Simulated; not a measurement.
# HfNb: structure types compared, part 2 of 3

Aim: relax 2 candidate structures of HfNb by the same steps and rank them by energy.

DFT PBE, scalar-relativistic, plane waves, PAW.

## Step 4: Full relaxation (candidate A)

input.yaml reads:

```yaml
crystal:
  lattice:
    - [4.6902284683, 0.0, 0.0]
    - [0.0, 3.5296478275, 0.0]
    - [0.0, 0.0, 4.8960232731]
  atoms:
    - { symbol: Hf, position: [0.75, 0.0, 0.7225938102] }
    - { symbol: Hf, position: [0.25, 0.0, 0.2774061898] }
    - { symbol: Nb, position: [0.75, 0.5, 0.1986359648] }
    - { symbol: Nb, position: [0.25, 0.5, 0.8013640352] }
basis:
  ecutwfc: 420
kpoints:
  mp_grid: { grid: [10, 14, 10] }
hamiltonian:
  xc: pbe
scf:
  occupations: { method: gaussian, width: 0.1 }
output:
  forces: true
  stress: true
  eigenvalues: true
relax:
  adjacent_minimum: "off"
  f_tol: 0.01
  max_steps: 80
  cell: { stress_tol: 0.05 }
```

Launch:

```bash
$ dft run input.yaml --threads 1 --pin off --max-ram 2560MiB --backend cpu --events-out ev --progress --plain --runs-dir out
```

Output:

```text
Warning: RAYON_NUM_THREADS=1 ignored (pool sized by the plan → 1); use --threads N
[... 9 set-up lines as earlier in the session ...]
Crystal: 4 atoms, lattice volume = 81.053 Å³
Basis set: ecut = 420 eV, 1585 PW (Γ), exchange–correlation on 64×48×72 points (8 copies of the dense FFT grid, shifted against one another)
Bands: 47, of which v1, the nominal top of the filled ones, is band 39 counted from 1 (38 counted from 0)
[... 2 set-up lines as earlier in the session ...]
k-points: 288 of 1400
[... 8 set-up lines as earlier in the session ...]
SCF iter   1: F=—  HF=-40546.851074 eV  |F-HF|=—  |Δ(HF+E_count)|=         —  Δρ=4.68e-3  dr2=2.39e-2  ethr=1.77e-3  ⟨swp⟩=4.7  Hψ=40330  notcnv=0  defer=2
preconditioner: auto → Kerker (q_TF=auto, 2.711 Å⁻¹)  [metal: Δε(μ)=0.001 eV  Ē_g=17.388 eV  σ=0.100 eV  W_gap=0.00  n_scr=30 (ndim 8)  ℏωp=34.5 eV  f_vac=0.000  D(μ)=5.24/eV (n_scr^D=54)]
SCF iter   2: F=—  HF=-40546.850365 eV  |F-HF|=—  |Δ(HF+E_count)|=   7.09e-4  Δρ=2.87e-3  dr2=9.40e-3  ethr=3.07e-5  ⟨swp⟩=2.0  Hψ=17780  notcnv=0  defer=6
SCF iter   3: F=—  HF=-40546.848706 eV  |F-HF|=—  |Δ(HF+E_count)|=   1.66e-3  Δρ=4.20e-4  dr2=1.23e-4  ethr=1.21e-5  ⟨swp⟩=2.1  Hψ=17819  notcnv=0  defer=6
SCF iter   4: F=—  HF=-40546.848608 eV  |F-HF|=—  |Δ(HF+E_count)|=   9.77e-5  Δρ=2.80e-4  dr2=5.37e-5  ethr=1.58e-7  ⟨swp⟩=2.0  Hψ=24300  notcnv=0  defer=6
SCF iter   5: F=—  HF=-40546.848667 eV  |F-HF|=—  |Δ(HF+E_count)|=   5.95e-5  Δρ=8.85e-5  dr2=6.45e-6  ethr=6.88e-8  ⟨swp⟩=2.0  Hψ=19683  notcnv=0  defer=6
SCF iter   6: F=—  HF=-40546.848666 eV  |F-HF|=—  |Δ(HF+E_count)|=   8.75e-7  Δρ=1.71e-5  dr2=2.65e-7  ethr=8.27e-9  ⟨swp⟩=2.0  Hψ=14312  notcnv=0  defer=6
SCF iter   7: F=-40546.848666 eV  HF=-40546.848666 eV  |F-HF|=1.86e-8  |Δ(HF+E_count)|=   2.27e-9  Δρ=4.11e-6  dr2=1.36e-8  ethr=1.28e-10  ⟨swp⟩=7.9  Hψ=53670  notcnv=0
SCF 1 converged in 7 iterations: F = -40546.848666 eV  dr2 = 1.36e-8
relax step   1: F+E_penalty+E_count = -40546.84866647 eV  Δ(F+E_penalty+E_count) = +0.000e0 eV  max|allowed force component| = 8.747e-2 eV/Å  Δτ_max = 0.0000 Å  P = -0.033 GPa  Ω = 81.053 Å³  (7 SCF iters, dr2 threshold 1.00e-7 eV, accepted)
Crystal: 4 atoms, lattice volume = 80.836 Å³
Basis set: ecut = 420 eV, 1573 PW (Γ), exchange–correlation on 64×48×72 points (8 copies of the dense FFT grid, shifted against one another)
[... 2 set-up lines as earlier in the session ...]
iter 1 solved again at ethr=6.78e-6 eV; its pass at ethr=3.10e-3 eV (dr2=5.29e-3 eV) is discarded
SCF iter   1: F=—  HF=-40546.851229 eV  |F-HF|=—  |Δ(HF+E_count)|=         —  Δρ=2.83e-3  dr2=5.54e-3  ethr=6.78e-6  ⟨swp⟩=2.0  Hψ=60743  notcnv=0
preconditioner: auto → Kerker (q_TF=auto, 2.712 Å⁻¹)  [metal: Δε(μ)=0.008 eV  Ē_g=17.420 eV  σ=0.100 eV  W_gap=0.04  n_scr=30 (ndim 8)  ℏωp=34.6 eV  f_vac=0.000  D(μ)=5.28/eV (n_scr^D=54)]
SCF iter   2: F=—  HF=-40546.850624 eV  |F-HF|=—  |Δ(HF+E_count)|=   6.05e-4  Δρ=1.75e-3  dr2=2.03e-3  ethr=6.78e-6  ⟨swp⟩=1.0  Hψ=13536  notcnv=0
SCF iter   3: F=—  HF=-40546.850307 eV  |F-HF|=—  |Δ(HF+E_count)|=   3.17e-4  Δρ=2.33e-4  dr2=4.96e-5  ethr=2.60e-6  ⟨swp⟩=2.6  Hψ=21076  notcnv=0
SCF iter   4: F=—  HF=-40546.850386 eV  |F-HF|=—  |Δ(HF+E_count)|=   7.92e-5  Δρ=1.26e-4  dr2=9.94e-6  ethr=6.36e-8  ⟨swp⟩=2.0  Hψ=24799  notcnv=0
SCF iter   5: F=—  HF=-40546.850374 eV  |F-HF|=—  |Δ(HF+E_count)|=   1.19e-5  Δρ=4.97e-5  dr2=1.14e-6  ethr=1.27e-8  ⟨swp⟩=2.0  Hψ=24768  notcnv=0
SCF iter   6: F=-40546.850374 eV  HF=-40546.850374 eV  |F-HF|=1.33e-8  |Δ(HF+E_count)|=   1.51e-7  Δρ=7.68e-6  dr2=4.54e-8  ethr=5.13e-10  ⟨swp⟩=5.9  Hψ=56911  notcnv=0
SCF 2 converged in 6 iterations: F = -40546.850374 eV  dr2 = 4.54e-8
relax step   2: F+E_penalty+E_count = -40546.85037410 eV  Δ(F+E_penalty+E_count) = -1.708e-3 eV  max|allowed force component| = 5.781e-2 eV/Å  Δτ_max = 0.0295 Å  P = -0.095 GPa  Ω = 80.836 Å³  energy of the carried Pulay correction = +5.024e-5 eV  (6 SCF iters, dr2 threshold 4.00e-7 eV, accepted)
Crystal: 4 atoms, lattice volume = 80.790 Å³
iter 1 solved again at ethr=1.07e-6 eV; its pass at ethr=3.10e-3 eV (dr2=8.36e-4 eV) is discarded
SCF iter   1: F=—  HF=-40546.851408 eV  |F-HF|=—  |Δ(HF+E_count)|=         —  Δρ=1.19e-3  dr2=9.29e-4  ethr=1.07e-6  ⟨swp⟩=2.0  Hψ=50992  notcnv=0
preconditioner: auto → Kerker (q_TF=auto, 2.712 Å⁻¹)  [metal: Δε(μ)=0.004 eV  Ē_g=17.408 eV  σ=0.100 eV  W_gap=0.02  n_scr=30 (ndim 8)  ℏωp=34.6 eV  f_vac=0.000  D(μ)=5.25/eV (n_scr^D=54)]
SCF iter   2: F=—  HF=-40546.851293 eV  |F-HF|=—  |Δ(HF+E_count)|=   1.15e-4  Δρ=7.43e-4  dr2=3.68e-4  ethr=1.07e-6  ⟨swp⟩=1.0  Hψ=13536  notcnv=0
SCF iter   3: F=—  HF=-40546.851232 eV  |F-HF|=—  |Δ(HF+E_count)|=   6.16e-5  Δρ=8.35e-5  dr2=4.59e-6  ethr=4.72e-7  ⟨swp⟩=2.1  Hψ=23335  notcnv=0
SCF iter   4: F=—  HF=-40546.851310 eV  |F-HF|=—  |Δ(HF+E_count)|=   7.80e-5  Δρ=2.85e-5  dr2=5.38e-7  ethr=5.89e-9  ⟨swp⟩=2.0  Hψ=24809  notcnv=0
iter 5 did not close the SCF: its close was put off for the readings that it lacked (scf_convergence_deferred on its scf_iter line)
SCF iter   5: F=-40546.851309 eV  HF=-40546.851309 eV  |F-HF|=8.88e-8  |Δ(HF+E_count)|=   8.07e-7  Δρ=1.03e-5  dr2=8.03e-8  ethr=6.89e-10  ⟨swp⟩=2.0  Hψ=24817  notcnv=0
SCF iter   6: F=-40546.851309 eV  HF=-40546.851309 eV  |F-HF|=9.09e-10  |Δ(HF+E_count)|=   2.41e-8  Δρ=3.05e-6  dr2=6.47e-9  ethr=1.03e-10  ⟨swp⟩=2.9  Hψ=51642  notcnv=0
the search or the solves at the SCF's close seem to have found levels that the self-consistency loop had missed (the run counts 1). By its estimate they hold under 1e-12 electrons; where the run keeps them, the occupations were computed again with them
SCF 3 converged in 6 iterations: F = -40546.851309 eV  dr2 = 6.47e-9
relax step   3: F+E_penalty+E_count = -40546.85130886 eV  Δ(F+E_penalty+E_count) = -9.348e-4 eV  max|allowed force component| = 7.060e-3 eV/Å  Δτ_max = 0.0122 Å  P = +0.111 GPa  Ω = 80.790 Å³  energy of the carried Pulay correction = +6.091e-5 eV  (6 SCF iters, dr2 threshold 2.09e-7 eV, accepted)
Crystal: 4 atoms, lattice volume = 80.957 Å³
iter 1 solved again at ethr=3.12e-7 eV; its pass at ethr=3.10e-3 eV (dr2=2.43e-4 eV) is discarded
SCF iter   1: F=—  HF=-40546.851227 eV  |F-HF|=—  |Δ(HF+E_count)|=         —  Δρ=3.24e-4  dr2=2.27e-4  ethr=3.12e-7  ⟨swp⟩=2.6  Hψ=58737  notcnv=0
preconditioner: auto → Kerker (q_TF=auto, 2.711 Å⁻¹)  [metal: Δε(μ)=0.000 eV  Ē_g=17.409 eV  σ=0.100 eV  W_gap=0.00  n_scr=30 (ndim 8)  ℏωp=34.5 eV  f_vac=0.000  D(μ)=5.26/eV (n_scr^D=54)]
SCF iter   2: F=—  HF=-40546.851203 eV  |F-HF|=—  |Δ(HF+E_count)|=   2.39e-5  Δρ=1.85e-4  dr2=7.30e-5  ethr=2.91e-7  ⟨swp⟩=1.2  Hψ=13600  notcnv=0
SCF iter   3: F=—  HF=-40546.851268 eV  |F-HF|=—  |Δ(HF+E_count)|=   6.47e-5  Δρ=2.82e-5  dr2=1.29e-6  ethr=9.36e-8  ⟨swp⟩=2.0  Hψ=15839  notcnv=0
SCF iter   4: F=—  HF=-40546.851268 eV  |F-HF|=—  |Δ(HF+E_count)|=   3.72e-7  Δρ=1.73e-5  dr2=1.99e-7  ethr=1.66e-9  ⟨swp⟩=2.0  Hψ=24802  notcnv=0
iter 5 did not close the SCF: its close was put off for the readings that it lacked (scf_convergence_deferred on its scf_iter line)
SCF iter   5: F=-40546.851267 eV  HF=-40546.851267 eV  |F-HF|=7.90e-9  |Δ(HF+E_count)|=   2.83e-7  Δρ=5.54e-6  dr2=2.14e-8  ethr=2.55e-10  ⟨swp⟩=2.0  Hψ=24783  notcnv=0
SCF iter   6: F=-40546.851267 eV  HF=-40546.851267 eV  |F-HF|=1.62e-9  |Δ(HF+E_count)|=  7.64e-10  Δρ=1.27e-6  dr2=1.95e-9  ethr=2.74e-11  ⟨swp⟩=3.0  Hψ=45856  notcnv=0
SCF 4 converged in 6 iterations: F = -40546.851267 eV  dr2 = 1.95e-9
relax step   4: F+E_penalty+E_count = -40546.85126743 eV  Δ(F+E_penalty+E_count) = +4.143e-5 eV  max|allowed force component| = 3.443e-3 eV/Å  Δτ_max = 0.0021 Å  P = -0.133 GPa  Ω = 80.957 Å³  energy of the carried Pulay correction = +2.230e-5 eV  (6 SCF iters, dr2 threshold 4.19e-8 eV, rejected (line search))
Crystal: 4 atoms, lattice volume = 80.860 Å³
iter 1 solved again at ethr=8.17e-8 eV; its pass at ethr=3.10e-3 eV (dr2=6.38e-5 eV) is discarded
SCF iter   1: F=—  HF=-40546.851264 eV  |F-HF|=—  |Δ(HF+E_count)|=         —  Δρ=1.78e-4  dr2=5.94e-5  ethr=8.17e-8  ⟨swp⟩=2.2  Hψ=59327  notcnv=0
preconditioner: auto → Kerker (q_TF=auto, 2.712 Å⁻¹)  [metal: Δε(μ)=0.005 eV  Ē_g=17.410 eV  σ=0.100 eV  W_gap=0.03  n_scr=30 (ndim 8)  ℏωp=34.5 eV  f_vac=0.000  D(μ)=5.26/eV (n_scr^D=54)]
SCF iter   2: F=—  HF=-40546.851339 eV  |F-HF|=—  |Δ(HF+E_count)|=   7.49e-5  Δρ=1.03e-4  dr2=1.93e-5  ethr=7.62e-8  ⟨swp⟩=1.2  Hψ=13605  notcnv=0
SCF iter   3: F=—  HF=-40546.851331 eV  |F-HF|=—  |Δ(HF+E_count)|=   7.98e-6  Δρ=1.48e-5  dr2=2.58e-7  ethr=2.48e-8  ⟨swp⟩=2.0  Hψ=15864  notcnv=0
SCF iter   4: F=—  HF=-40546.851331 eV  |F-HF|=—  |Δ(HF+E_count)|=   6.09e-7  Δρ=7.74e-6  dr2=3.85e-8  ethr=3.31e-10  ⟨swp⟩=2.0  Hψ=24812  notcnv=0
SCF iter   5: F=—  HF=-40546.851331 eV  |F-HF|=—  |Δ(HF+E_count)|=   4.83e-8  Δρ=2.41e-6  dr2=3.43e-9  ethr=4.94e-11  ⟨swp⟩=2.0  Hψ=24797  notcnv=0
SCF iter   6: F=—  HF=-40546.851331 eV  |F-HF|=—  |Δ(HF+E_count)|=  7.86e-10  Δρ=5.95e-7  dr2=2.98e-10  ethr=4.40e-12  ⟨swp⟩=2.0  Hψ=20110  notcnv=0
SCF iter   7: F=—  HF=-40546.851331 eV  |F-HF|=—  |Δ(HF+E_count)|=  2.18e-11  Δρ=1.59e-7  dr2=1.79e-11  ethr=1.00e-12  ⟨swp⟩=4.8  Hψ=52307  notcnv=0
SCF iter   8: F=-40546.851331 eV  HF=-40546.851331 eV  |F-HF|=0.00e0  |Δ(HF+E_count)|=  7.28e-12  Δρ=3.82e-8  dr2=1.18e-12  ethr=1.00e-12  ⟨swp⟩=4.0  Hψ=48082  notcnv=0
SCF 5 converged in 8 iterations: F = -40546.851331 eV  dr2 = 1.18e-12
relax step   5: F+E_penalty+E_count = -40546.85133108 eV  Δ(F+E_penalty+E_count) = -2.223e-5 eV  max|allowed force component| = 8.256e-4 eV/Å  Δτ_max = 0.0008 Å  P = +0.006 GPa  Ω = 80.860 Å³  energy of the carried Pulay correction = +4.467e-5 eV  (8 SCF iters, accepted)
[... 1 set-up line as earlier in the session ...]
iter 1 solved again at ethr=1.32e-8 eV; its pass at ethr=3.10e-3 eV (dr2=1.03e-5 eV) is discarded
SCF iter   1: F=—  HF=-40546.851210 eV  |F-HF|=—  |Δ(HF+E_count)|=         —  Δρ=1.05e-5  dr2=8.60e-9  ethr=1.32e-8  ⟨swp⟩=3.7  Hψ=80432  notcnv=0
preconditioner: auto → Kerker (q_TF=auto, 2.712 Å⁻¹)  [metal: Δε(μ)=0.005 eV  Ē_g=17.409 eV  σ=0.100 eV  W_gap=0.03  n_scr=30 (ndim 8)  ℏωp=34.5 eV  f_vac=0.000  D(μ)=5.26/eV (n_scr^D=54)]
SCF iter   2: F=—  HF=-40546.851290 eV  |F-HF|=—  |Δ(HF+E_count)|=   7.97e-5  Δρ=5.66e-6  dr2=3.56e-9  ethr=1.10e-11  ⟨swp⟩=2.8  Hψ=28744  notcnv=0
SCF iter   3: F=—  HF=-40546.851290 eV  |F-HF|=—  |Δ(HF+E_count)|=   1.41e-8  Δρ=2.86e-6  dr2=7.14e-10  ethr=4.56e-12  ⟨swp⟩=2.0  Hψ=20825  notcnv=0
iter 4 did not close the SCF: its close was put off for the readings that it lacked (scf_convergence_deferred on its scf_iter line)
SCF iter   4: F=-40546.851290 eV  HF=-40546.851290 eV  |F-HF|=1.46e-11  |Δ(HF+E_count)|=   5.05e-9  Δρ=2.27e-7  dr2=2.01e-11  ethr=1.00e-12  ⟨swp⟩=2.1  Hψ=23908  notcnv=0
iter 5 did not close the SCF: its close was put off for the readings that it lacked (scf_convergence_deferred on its scf_iter line)
SCF iter   5: F=-40546.851290 eV  HF=-40546.851290 eV  |F-HF|=1.46e-11  |Δ(HF+E_count)|=    0.00e0  Δρ=6.75e-8  dr2=2.46e-12  ethr=1.00e-12  ⟨swp⟩=1.0  Hψ=13536  notcnv=0
iter 6 did not close the SCF: its close was put off for the readings that it lacked (scf_convergence_deferred on its scf_iter line)
SCF iter   6: F=-40546.851290 eV  HF=-40546.851290 eV  |F-HF|=1.46e-11  |Δ(HF+E_count)|=  1.46e-11  Δρ=1.58e-8  dr2=2.77e-13  ethr=1.00e-12  ⟨swp⟩=1.0  Hψ=13536  notcnv=0
iter 7 did not close the SCF: its close was put off for the readings that it lacked (scf_convergence_deferred on its scf_iter line)
SCF iter   7: F=-40546.851290 eV  HF=-40546.851290 eV  |F-HF|=0.00e0  |Δ(HF+E_count)|=  1.46e-11  Δρ=4.01e-9  dr2=1.68e-14  ethr=1.00e-12  ⟨swp⟩=1.0  Hψ=13536  notcnv=0
SCF iter   8: F=-40546.851290 eV  HF=-40546.851290 eV  |F-HF|=1.46e-11  |Δ(HF+E_count)|=    0.00e0  Δρ=1.23e-9  dr2=1.08e-15  ethr=1.00e-12  ⟨swp⟩=1.9  Hψ=31664  notcnv=0
SCF 6 converged in 8 iterations: F = -40546.851290 eV  dr2 = 1.08e-15
relax step   6: F+E_penalty+E_count = -40546.85128960 eV  Δ(F+E_penalty+E_count) = +4.148e-5 eV  max|allowed force component| = 8.160e-4 eV/Å  Δτ_max = 0.0000 Å  P = +0.006 GPa  Ω = 80.860 Å³  stress off target by 1.49e-2 GPa  SCF on the basis re-selected at this cell (its energy is not comparable with the rows above)  (8 SCF iters)
basis re-selected at this cell: Δ(F+E_penalty+E_count) = +4.148e-5 eV, ΔP = -0.000 GPa vs the last step (what re-selecting the basis moved, of the pressure what is left beyond the Pulay correction that the steps carried, after the strain that the cell walked since its last selection, with what the two solves' SCF thresholds leave and, on support functions, any second-order correction that the steps lacked; it is no measure of the basis error at this ecutwfc). This SCF's stress stands 1.49e-2 GPa from its target on what of the cell is left free (relax.cell.stress_tol is 5.00e-2 GPa) and its largest allowed force component is 8.16e-4 eV/Å (relax.f_tol is 1.00e-2 eV/Å): within both
SCF converged after 8 iterations
Free energy (F): -40546.851290 eV
Harris-Foulkes:  -40546.851290 eV  (|F-HF|=1.46e-11)
Internal energy: -40546.825007 eV  (E = F + TS)
E sigma→0 (E₀):  -40546.838148 eV
Entropy (-TS):   -0.026283 eV (-6.571 meV/atom)
Fermi energy:    18.809902 eV
--- Per-component energies (eV) ---
  E_band       = -73.752501
  E_kinetic    = 1639.079383
  E_local      = -12191.286832  (includes V_loc(G=0)·N_el)
  E_nonlocal   = -2247.545178
  E_hartree    = 5528.916822
  E_xc         = -951.542389
  E_vxc        = -958.622422  (∫ρ·V_xc dr)
  E_paw        = -20003.320891  (= ΣΔE_a)
  E_vpaw       = 2626.788895  (= ΣTr[D̂ρ^β])
  E_aug_tail   = 0.000011  (compensation charges beyond the density's cutoff)
  E_ewald      = -12321.125932
  E_smearing   = -0.026283  (= −TS)
  E_closure    = 0.000000  (closes the sum)
  Σ components = -40546.851290   (vs F -40546.851290, Δ=0.00e0)
--- Forces (eV/Å), atoms counted from 1 ---
  atom   1  Hf     0.00000000     0.00000000     0.00072743
  atom   2  Hf     0.00000000    -0.00000000    -0.00072743
  atom   3  Nb     0.00000000     0.00000000    -0.00081601
  atom   4  Nb     0.00000000    -0.00000000     0.00081601
  max |Σ_I F_I| component: 3.25e-19 eV/Å
--- Stress (GPa, compression-positive) ---
        0.014933       0.000000       0.000000
        0.000000      -0.004855      -0.000000
        0.000000      -0.000000       0.008897
  P = ⅓ Tr σ = 0.0063 GPa (0.063 kbar)
--- Band table (eV; the first three rows and the last of 288) ---
  k-point 0: bands = ["-42.5724", "-42.5505", "-35.5690", "-35.5219", "-12.1325", "-12.0592", "-11.8321", "-11.7441", "-11.7249", "-11.5678", "-11.1389", "-11.0653", "-11.0523", "-10.9774", "-10.9650", "-10.9354", "7.4455", "7.4480", "7.4519", "7.4546", "7.4574", "7.4620", "7.4661", "7.4675", "7.4685", "7.4715", "7.4731", "7.4752", "7.4812", "7.4861", "12.1852", "15.0991", "15.5014", "15.5653", "15.8328", "17.3656", "17.5410", "19.4285", "19.5195", "19.5615", "20.5159", "20.8149", "21.8405", "21.8622", "21.9361", "22.5162", "23.0027"]
  k-point 1: bands = ["-42.5720", "-42.5508", "-35.5688", "-35.5222", "-12.1253", "-12.0398", "-11.8252", "-11.7530", "-11.7138", "-11.5699", "-11.1395", "-11.0819", "-11.0492", "-10.9959", "-10.9701", "-10.9370", "7.4454", "7.4480", "7.4523", "7.4547", "7.4579", "7.4619", "7.4656", "7.4671", "7.4686", "7.4711", "7.4723", "7.4751", "7.4806", "7.4857", "12.2808", "15.1358", "15.5296", "15.6308", "15.9031", "17.4021", "17.6308", "19.3654", "19.4205", "19.5970", "20.4078", "20.4345", "21.7805", "21.8026", "22.0847", "22.4320", "22.8887"]
  k-point 2: bands = ["-42.5710", "-42.5518", "-35.5684", "-35.5230", "-12.1049", "-11.9844", "-11.8054", "-11.7780", "-11.6829", "-11.5774", "-11.1400", "-11.1310", "-11.0452", "-11.0410", "-10.9845", "-10.9418", "7.4451", "7.4480", "7.4533", "7.4550", "7.4593", "7.4614", "7.4644", "7.4659", "7.4690", "7.4701", "7.4703", "7.4749", "7.4790", "7.4846", "12.5603", "15.1710", "15.6602", "15.8028", "16.1115", "17.5090", "17.8964", "19.0381", "19.1902", "19.7165", "19.8175", "20.1707", "21.3495", "21.8146", "22.2146", "22.2517", "22.5877"]
  k-point 287: bands = ["-42.5556", "-42.5556", "-35.5377", "-35.5377", "-12.1086", "-12.1086", "-12.0926", "-12.0926", "-11.4939", "-11.4939", "-11.1359", "-11.1359", "-11.0229", "-11.0229", "-10.9879", "-10.9879", "7.4367", "7.4367", "7.4529", "7.4529", "7.4673", "7.4673", "7.4676", "7.4676", "7.4722", "7.4722", "7.4732", "7.4732", "7.4845", "7.4845", "15.0252", "15.0252", "15.5486", "15.5486", "17.8321", "17.8321", "17.8467", "17.8467", "20.2782", "20.2782", "20.2872", "20.2872", "21.5346", "21.5346", "22.1300", "22.1300", "22.3612"]
--- Relaxed structure (5 steps of the walk, 4 accepted, 1 SCFs on fresh bases) ---
  F+E_penalty+E_count = -40546.85128960 eV   max|allowed force component| = 8.160e-4 eV/Å   (the final SCF, on the basis selected at the relaxed cell)
  cell:  # Å, volume = 80.8603 Å³
    - [4.701977130962757, 1.29410611989815e-32, -1.3567241579577379e-33]
    - [9.738840837978544e-33, 3.50400097950111, -9.507591184282114e-19]
    - [-1.4162536212112748e-33, -1.3188111104652594e-18, 4.907840781436767]
  atoms:
    - { symbol: Hf, position: [0.7499999999999999, 8.04729725614566e-20, 0.7236389098727725] }
    - { symbol: Hf, position: [0.25, -8.047297256145666e-20, 0.27636109012722737] }
    - { symbol: Nb, position: [0.7499999999999999, 0.4999999999999999, 0.2020279299681252] }
    - { symbol: Nb, position: [0.25, 0.4999999999999999, 0.7979720700318745] }
```

Run time: 4.9 min. Hardware: 1 thread of Intel Xeon Platinum 8488C (Sapphire Rapids), shared host; peak memory 0.99 GiB.

Relaxation path:

```
step  energy from step 1 (eV/cell)  largest force component (eV/Å)  pressure (GPa)  volume (Å³)
   1                        0.0000                          0.0875           -0.03        81.05
   2                       -0.0017                          0.0578           -0.10        80.84
   3                       -0.0026                          0.0071            0.11        80.79
   4                       -0.0026                          0.0034           -0.13        80.96
   5                       -0.0027                          0.0008            0.01        80.86
   6                       -0.0026                          0.0008            0.01        80.86
```

Step 1 is the start. Step 6 repeats the geometry before it on a plane-wave basis chosen anew for that cell, so its energy need not be comparable with the rows above. Step 4 was tried and not accepted.

|  | before | after | change |
| --- | --- | --- | --- |
| a (Å) | 4.690 | 4.702 | +0.3 % |
| b (Å) | 3.530 | 3.504 | -0.7 % |
| c (Å) | 4.896 | 4.908 | +0.2 % |
| volume (Å³/atom) | 20.26 | 20.22 | -0.2 % |
| shortest distance (Å) | 2.923 | 2.929 | +0.2 % |
| space group (0.01 Å) | Pmma | Pmma | same |

Forces and stress were held to the start's 8 operations: a distortion of lower symmetry was not tested.

## Step 5: Candidate B: caesium chloride type (Pm-3m, No. 221)

Symmetry: Pm-3m, No. 221, cubic system. Conventional cell: a = 3.443 Å, b = 3.443 Å, c = 3.443 Å, α = 90.00°, β = 90.00°, γ = 90.00°. Hf (site symmetry m-3m) is surrounded by 8 Nb at 2.98 Å. Nb (site symmetry m-3m) is surrounded by 8 Hf at 2.98 Å.

```cif
data_structure
_symmetry_space_group_name_H-M 'Pm-3m'
_symmetry_Int_Tables_number 221
_cell_length_a 3.4430
_cell_length_b 3.4430
_cell_length_c 3.4430
_cell_angle_alpha 90.000
_cell_angle_beta 90.000
_cell_angle_gamma 90.000
_cell_volume 40.82
loop_
_atom_site_label
_atom_site_type_symbol
_atom_site_symmetry_multiplicity
_atom_site_Wyckoff_symbol
_atom_site_fract_x
_atom_site_fract_y
_atom_site_fract_z
_atom_site_occupancy
Hf1 Hf 1 a 0.00000 0.00000 0.00000 1
Nb1 Nb 1 b 0.50000 0.50000 0.50000 1
```

## Step 6: Probe: one point at the start (candidate B)

input.yaml reads:

```yaml
crystal:
  lattice:
    - [3.4430260126, 0.0, 0.0]
    - [0.0, 3.4430260126, 0.0]
    - [0.0, 0.0, 3.4430260126]
  atoms:
    - { symbol: Hf, position: [0.0, 0.0, 0.0] }
    - { symbol: Nb, position: [0.5, 0.5, 0.5] }
basis:
  ecutwfc: 420
kpoints:
  mp_grid: { grid: [6, 6, 6] }
hamiltonian:
  xc: pbe
scf:
  occupations: { method: gaussian, width: 0.1 }
  lower_state_search: "off"
output:
  forces: true
  stress: true
  eigenvalues: true
```

Launch:

```bash
$ dft run input.yaml --threads 1 --pin off --max-ram 2560MiB --backend cpu --events-out ev --progress --plain --runs-dir out
```

Output (excerpt; [...] marks lines left out):

```text
[...]
SCF converged after 7 iterations
Free energy (F): -20273.345842 eV
[...]
E sigma→0 (E₀):  -20273.330593 eV
Entropy (-TS):   -0.030497 eV (-15.248 meV/atom)
Fermi energy:    18.514870 eV
[...]
--- Forces (eV/Å), atoms counted from 1 ---
  atom   1  Hf    -0.00000000     0.00000000     0.00000000
  atom   2  Nb     0.00000000     0.00000000     0.00000000
[...]
--- Stress (GPa, compression-positive) ---
       -2.485351      -0.000000       0.000000
        0.000000      -2.485351       0.000000
        0.000000       0.000000      -2.485351
  P = ⅓ Tr σ = -2.4854 GPa (-24.854 kbar)
--- Band table (eV; the first three rows and the last of 20) ---
  k-point 0: bands = ["-42.7075", "-35.8234", "-12.0135", "-12.0135", "-12.0135", "-11.1413", "-11.1413", "-11.1413", "7.3157", "7.3157", "7.3157", "7.3260", "7.3260", "7.3260", "7.3264", "12.0010", "15.4591", "15.4591", "19.3252", "19.3252", "19.3252", "22.2829", "22.2829", "24.8370"]
[...]
```

It took 1.2 s on 1 thread of Intel Xeon Platinum 8488C (Sapphire Rapids), shared host; peak memory 0.34 GiB.

Read-out: pressure -2.5 GPa, largest force 0.00 eV/Å, gap on this mesh none (metal). By this gap the next run takes a mesh of 16×16×16.

[end of part 2 of 3]
